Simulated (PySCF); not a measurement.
# C₅H₆O₂− (doublet): open-shell or spin-flip excitations

Wanted: open-shell or spin-flip excitations for C₅H₆O₂− (doublet) (`CC#CC[C]([O-])O`).

Computed with PySCF 2.14.0 and routines of our own; the level stands in each step. Atoms count from 0.

## 1. The system as given

13 atoms, charge -1, multiplicity 2; geometry from: GFN2-xTB.

## 2. Open-shell or spin-flip excitations: unrestricted TDDFT BHandHLYP/def2-SVPD in water

The job: settings as JSON, then the geometry in Å.

```
{"job": {"kind": "uabs", "xc": "BHandHLYP", "basis": "def2-SVPD", "nstates": 10, "tda": false, "solvent": "water", "pol": false}, "charge": -1, "multiplicity": 2}
C     -2.430723     0.844807    -0.144208
C     -1.307358    -0.063957     0.035220
C     -0.345247    -0.790225     0.188397
C      1.002335    -1.328005     0.373156
C      2.008217    -0.205217     0.461356
O      2.190080     0.550686     1.470028
O      2.289347     0.343408    -0.849927
H     -2.096967     1.813651    -0.535111
H     -3.164591     0.431645    -0.847458
H     -2.935007     1.020797     0.810555
H      1.040087    -1.911728     1.300527
H      1.254135    -1.975482    -0.476837
H      2.491305     1.270107    -0.682018
```

With the program's defaults for keys left out, this is: unrestricted TDDFT BHandHLYP/def2-SVPD, vertical, IEF-PCM water (non-equilibrium linear response), core orbitals frozen in the response.

On the command line:

```bash
$ OMP_NUM_THREADS=1 python excited_run.py task.json out
```

The driver reads the jobs from task.json and runs them one after another.

What it wrote:

```text
coarse grid: 11328 points
cycle   1  E = -343.9470590576  dE =  8.817e-01  |g| = 6.319e-01  |ddm| = 8.216e+00
cycle   2  E = -343.8749675203  dE =  7.209e-02  |g| = 8.009e-01  |ddm| = 7.870e+00
cycle   3  E = -344.1168091903  dE = -2.418e-01  |g| = 8.243e-02  |ddm| = 4.564e+00
cycle   4  E = -344.1193710566  dE = -2.562e-03  |g| = 4.583e-02  |ddm| = 3.461e-01
cycle   5  E = -344.1203740056  dE = -1.003e-03  |g| = 1.106e-02  |ddm| = 3.359e-01
cycle   6  E = -344.1204902773  dE = -1.163e-04  |g| = 4.431e-03  |ddm| = 2.123e-01
cycle   7  E = -344.1205240208  dE = -3.374e-05  |g| = 1.984e-03  |ddm| = 1.820e-01
cycle   8  E = -344.1205307815  dE = -6.761e-06  |g| = 1.427e-03  |ddm| = 1.202e-01
final grid: 110688 points
cycle   9  E = -344.1704038447  dE = -1.840e-05  |g| = 2.494e-03  |ddm| = 8.036e-02
cycle  10  E = -344.1704029354  dE =  9.093e-07  |g| = 3.005e-03  |ddm| = 3.775e-02
cycle  11  E = -344.1704072513  dE = -4.316e-06  |g| = 4.447e-04  |ddm| = 1.038e-02
cycle  12  E = -344.1704073982  dE = -1.470e-07  |g| = 1.859e-04  |ddm| = 2.701e-03
cycle  13  E = -344.1704074748  dE = -7.654e-08  |g| = 1.007e-04  |ddm| = 4.847e-03
cycle  14  E = -344.1704074986  dE = -2.379e-08  |g| = 7.243e-05  |ddm| = 1.653e-03
cycle  15  E = -344.1704075140  dE = -1.542e-08  |g| = 3.137e-05  |ddm| = 1.414e-03
cycle  16  E = -344.1704075168  dE = -2.840e-09  |g| = 2.195e-05  |ddm| = 3.545e-04
cycle  17  E = -344.1704075188  dE = -1.947e-09  |g| = 1.168e-05  |ddm| = 5.841e-04
cycle  18  E = -344.1704075191  dE = -3.336e-10  |g| = 7.288e-06  |ddm| = 2.318e-04
converged SCF energy = -344.1704075191

<S^2> of the reference = 0.7563 (exact 0.7500)

Excitations
state   eV       nm        f      <S^2>   main configurations
  1   2.4516    505.7   0.00276   0.776   Ha->La 0.76, Ha->L+1a 0.20
  2   3.3838    366.4   0.06366   0.793   Ha->L+1a 0.42, Ha->L+3a 0.35, Ha->La 0.14
  3   3.5921    345.2   0.01564   0.782   Ha->L+2a 0.79, Ha->L+3a 0.10
  4   3.8174    324.8   0.03516   0.855   Ha->L+3a 0.44, Ha->L+1a 0.18, Ha->L+6a 0.16, Ha->L+2a 0.13
  5   3.9059    317.4   0.01118   0.795   Ha->L+4a 0.89
  6   4.1119    301.5   0.00696   0.807   Ha->L+5a 0.87
  7   4.5659    271.5   0.02270   0.961   Ha->L+6a 0.44, Ha->L+1a 0.12, Ha->L+11a 0.09
  8   4.7106    263.2   0.00754   2.318   H-2a->L+5a 0.11
  9   4.9523    250.4   0.00511   0.820   Ha->L+8a 0.81
 10   5.0107    247.4   0.00491   0.810   Ha->L+7a 0.77, Ha->L+9a 0.12
```

Run time: 63 s. Hardware: 1 thread of Arm Neoverse V1, shared host; peak memory 0.71 GiB.

From this job:

| quantity | value |
| --- | --- |
| ⟨S²⟩ | 0.756 |

Löwdin spin populations:

C0 0.01; C1 0.03; C2 0.03; C3 0.05; C4 0.52; O5 0.24; O6 0.09; H7 0.00; H8 0.00; H9 0.00; H10 0.01; H11 0.01; H12 0.01

With diffuse functions Löwdin's scheme smears the spin, so small populations can have the wrong sign.

## 3. Open-shell or spin-flip excitations: unrestricted TDDFT BHandHLYP/def2-SVPD

Settings changed since step 2:

```diff
@@ -1,2 +1,2 @@
-{"job": {"kind": "uabs", "xc": "BHandHLYP", "basis": "def2-SVPD", "nstates": 10, "tda": false, "solvent": "water", "pol": false}, "charge": -1, "multiplicity": 2}
+{"job": {"kind": "uabs", "xc": "BHandHLYP", "basis": "def2-SVPD", "nstates": 10, "tda": false}, "charge": -1, "multiplicity": 2}
 C     -2.430723     0.844807    -0.144208
```

With the program's defaults for keys left out, this is: unrestricted TDDFT BHandHLYP/def2-SVPD, vertical, gas phase, core orbitals frozen in the response.

What it wrote:

```text
coarse grid: 11328 points
cycle   1  E = -343.8231985733  dE =  1.005e+00  |g| = 6.484e-01  |ddm| = 8.088e+00
cycle   2  E = -343.6006473817  dE =  2.226e-01  |g| = 9.747e-01  |ddm| = 5.908e+01
cycle   3  E = -344.0002106645  dE = -3.996e-01  |g| = 1.679e-01  |ddm| = 5.348e+01
cycle   4  E = -344.0117154380  dE = -1.150e-02  |g| = 6.341e-02  |ddm| = 2.483e+00
cycle   5  E = -344.0136314048  dE = -1.916e-03  |g| = 1.503e-02  |ddm| = 1.992e+00
cycle   6  E = -344.0138317545  dE = -2.003e-04  |g| = 8.791e-03  |ddm| = 9.986e-01
cycle   7  E = -344.0139174108  dE = -8.566e-05  |g| = 3.850e-03  |ddm| = 6.604e-01
cycle   8  E = -344.0139464319  dE = -2.902e-05  |g| = 2.625e-03  |ddm| = 4.498e-01
cycle   9  E = -344.0139585338  dE = -1.210e-05  |g| = 1.171e-03  |ddm| = 3.254e-01
cycle  10  E = -344.0139612755  dE = -2.742e-06  |g| = 3.793e-04  |ddm| = 1.289e-01
final grid: 110688 points
cycle  11  E = -344.0639543789  dE = -1.842e-05  |g| = 1.330e-03  |ddm| = 1.058e-01
cycle  12  E = -344.0639550997  dE = -7.208e-07  |g| = 9.839e-04  |ddm| = 2.918e-02
cycle  13  E = -344.0639556119  dE = -5.122e-07  |g| = 2.105e-04  |ddm| = 6.076e-03
cycle  14  E = -344.0639556711  dE = -5.921e-08  |g| = 1.666e-04  |ddm| = 5.287e-03
cycle  15  E = -344.0639556973  dE = -2.621e-08  |g| = 6.719e-05  |ddm| = 3.631e-03
cycle  16  E = -344.0639557074  dE = -1.009e-08  |g| = 5.155e-05  |ddm| = 3.328e-03
cycle  17  E = -344.0639557105  dE = -3.117e-09  |g| = 1.384e-05  |ddm| = 2.161e-03
cycle  18  E = -344.0639557109  dE = -3.575e-10  |g| = 6.622e-06  |ddm| = 8.545e-04
converged SCF energy = -344.0639557109

Static polarisability (au): isotropic 93.538, principal 70.892 83.484 126.238

<S^2> of the reference = 0.7572 (exact 0.7500)

Excitations
state   eV       nm        f      <S^2>   main configurations
  1   1.4031    883.6   0.00257   0.774   Ha->La 0.74, Ha->L+1a 0.23
  2   1.8443    672.3   0.00739   0.771   Ha->L+1a 0.67, Ha->La 0.24
  3   2.3035    538.2   0.02988   0.777   Ha->L+2a 0.88
  4   2.6259    472.2   0.07484   0.790   Ha->L+3a 0.68, Ha->L+7a 0.11, Ha->L+5a 0.09
  5   2.8143    440.6   0.00040   0.782   Ha->L+4a 0.69, Ha->L+6a 0.11
  6   3.2999    375.7   0.00966   0.776   Ha->L+5a 0.76
  7   3.4342    361.0   0.01235   0.779   Ha->L+6a 0.70, Ha->L+8a 0.11, Ha->L+7a 0.08
  8   3.6790    337.0   0.00483   0.774   Ha->L+7a 0.51, Ha->L+6a 0.11, Ha->L+3a 0.10, Ha->L+8a 0.09
  9   3.8386    323.0   0.00544   0.775   Ha->L+8a 0.55, Ha->L+10a 0.12, Ha->L+7a 0.12
 10   4.1799    296.6   0.02080   0.784   Ha->L+9a 0.59, Ha->L+13a 0.10, Ha->L+12a 0.08
```

Run time: 67 s. Hardware: 1 thread of Arm Neoverse V1, shared host; peak memory 0.68 GiB.

Warnings kept with the result: the highest occupied orbital has positive energy: the anion is not bound at this level.

Key values:

```csv
quantity,value
⟨S²⟩,0.757
```

## 4. Open-shell or spin-flip excitations: unrestricted TDA B97-2/6-31++G**

Settings changed since step 3:

```diff
@@ -1,2 +1,2 @@
-{"job": {"kind": "uabs", "xc": "BHandHLYP", "basis": "def2-SVPD", "nstates": 10, "tda": false}, "charge": -1, "multiplicity": 2}
+{"job": {"kind": "uabs", "xc": "B97-2", "basis": "6-31++G**", "nstates": 10, "tda": true, "scf": {"diis": false, "max_cycle": 77}}, "charge": -1, "multiplicity": 2}
 C     -2.430723     0.844807    -0.144208
```

Method: unrestricted TDA B97-2/6-31++G**, vertical, gas phase, core orbitals frozen in the response.

What it wrote:

```text
final grid: 110688 points
cycle   1  E = -344.1654042871  dE =  9.563e-01  |g| = 7.126e-01  |ddm| = 1.086e+02
cycle   2  E = -341.0681616142  dE =  3.097e+00  |g| = 1.921e+00  |ddm| = 5.265e+02
cycle   3  E = -318.7805332023  dE =  2.229e+01  |g| = 4.881e+00  |ddm| = 5.202e+02
cycle   4  E = -150.0556512928  dE =  1.687e+02  |g| = 1.169e+01  |ddm| = 2.866e+03
cycle   5  E = -137.4571327019  dE =  1.260e+01  |g| = 9.974e+00  |ddm| = 2.816e+03
cycle   6  E = -52.3129637784  dE =  8.514e+01  |g| = 1.327e+01  |ddm| = 4.586e+02
cycle   7  E = -115.1708844087  dE = -6.286e+01  |g| = 1.007e+01  |ddm| = 4.700e+02
cycle   8  E = -56.7073736610  dE =  5.846e+01  |g| = 1.334e+01  |ddm| = 4.192e+02
cycle   9  E = -115.0116310244  dE = -5.830e+01  |g| = 1.009e+01  |ddm| = 4.191e+02
cycle  10  E = -56.9794443950  dE =  5.803e+01  |g| = 1.334e+01  |ddm| = 4.116e+02
[... 57 cycles left out ...]
cycle  68  E = -57.0079638993  dE =  5.799e+01  |g| = 1.334e+01  |ddm| = 4.107e+02
cycle  69  E = -114.9936227158  dE = -5.799e+01  |g| = 1.009e+01  |ddm| = 4.107e+02
cycle  70  E = -57.0079638993  dE =  5.799e+01  |g| = 1.334e+01  |ddm| = 4.107e+02
cycle  71  E = -114.9936227158  dE = -5.799e+01  |g| = 1.009e+01  |ddm| = 4.107e+02
cycle  72  E = -57.0079638993  dE =  5.799e+01  |g| = 1.334e+01  |ddm| = 4.107e+02
cycle  73  E = -114.9936227158  dE = -5.799e+01  |g| = 1.009e+01  |ddm| = 4.107e+02
cycle  74  E = -57.0079638993  dE =  5.799e+01  |g| = 1.334e+01  |ddm| = 4.107e+02
cycle  75  E = -114.9936227158  dE = -5.799e+01  |g| = 1.009e+01  |ddm| = 4.107e+02
cycle  76  E = -57.0079638993  dE =  5.799e+01  |g| = 1.334e+01  |ddm| = 4.107e+02
cycle  77  E = -114.9936227158  dE = -5.799e+01  |g| = 1.009e+01  |ddm| = 4.107e+02
SCF not converged, last energy = -114.9936227158
```

Wall time 83 s (1 thread of Arm Neoverse V1, shared host); peak memory 0.63 GiB.

**What went wrong.** The SCF swings between two densities 57.99 Eh apart: plain iteration without DIIS overshoots. The remedy is to turn DIIS on. Numbers printed on the way are no properties of the molecule.

## 5. Outcome

| quantity | value |
| --- | --- |
| lowest and brightest state of nearly pure spin, of 10 (step 2, unrestricted TDDFT BHandHLYP/def2-SVPD in water) | 2.45 eV; 3.38 eV, f = 0.064 |
| lowest and brightest state of nearly pure spin, of 10 (step 3, unrestricted TDDFT BHandHLYP/def2-SVPD) | 1.40 eV; 2.63 eV, f = 0.075 |
| runs | 1 failed, 0 ended on unsound input |

**Reading.** States whose ⟨S²⟩ lies well above the reference's are mixtures of spin states, an artefact of the unrestricted response, and are left out of the summary. For an anion in the gas phase, states above the energy of detachment are held by the basis alone, so excitations and responses hang on it. The lowest state of nearly pure spin runs from 1.40 to 2.45 eV over the runs.
